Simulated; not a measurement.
# GaSn3: the cost of one run

Computed with an electronic-structure code (DFT PBE, scalar-relativistic, plane waves, PAW, unless a step's input says otherwise).

**1. Starting point**

Symmetry: Pm-3m, No. 221, cubic system. The conventional cell has a = 4.856 Å, b = 4.856 Å, c = 4.856 Å, α = 90.00°, β = 90.00°, γ = 90.00°. Ga (site symmetry m-3m) has 6 Sn at 2.43 Å as nearest neighbours. Sn (site symmetry 4/mmm) has 2 Ga at 2.43 Å as nearest neighbours.

Coordinates:

```
CELL_PARAMETERS angstrom
4.85626 0.00000 0.00000
0.00000 4.85626 0.00000
0.00000 0.00000 4.85626
ATOMIC_POSITIONS crystal
Ga 0.00000 0.00000 0.00000
Sn 0.50000 0.00000 0.00000
Sn 0.00000 0.50000 0.00000
Sn 0.00000 0.00000 0.50000
```

This is candidate A: ReO3 type (Pm-3m, No. 221).

(A quick probe on a coarse mesh, which set the mesh and smearing, is not shown.)

**3. A loose first relaxation (candidate A)**

input.yaml reads:

```yaml
crystal:
  lattice:
    - [4.8562634604, 0.0, 0.0]
    - [0.0, 4.8562634604, 0.0]
    - [0.0, 0.0, 4.8562634604]
  atoms:
    - { symbol: Ga, position: [0.0, 0.0, 0.0] }
    - { symbol: Sn, position: [0.5, 0.0, 0.0] }
    - { symbol: Sn, position: [0.0, 0.5, 0.0] }
    - { symbol: Sn, position: [0.0, 0.0, 0.5] }
basis:
  ecutwfc: 420
kpoints:
  mp_grid: { grid: [4, 4, 4] }
hamiltonian:
  xc: pbe
scf:
  occupations: { method: gaussian, width: 0.1 }
  lower_state_search: "off"
output:
  forces: true
  stress: true
  eigenvalues: true
relax:
  adjacent_minimum: "off"
  f_tol: 0.04
  max_steps: 70
  cell: { stress_tol: 0.4 }
```

On the command line:

```sh
> dft run input.yaml --threads 1 --pin off --max-ram 2560MiB --backend cpu --events-out ev --progress --plain --runs-dir out
```

What time and memory should one allow on 1 thread of Intel Xeon Platinum 8488C (Sapphire Rapids), shared host?

About 15 s, with a peak of 0.45 GiB.
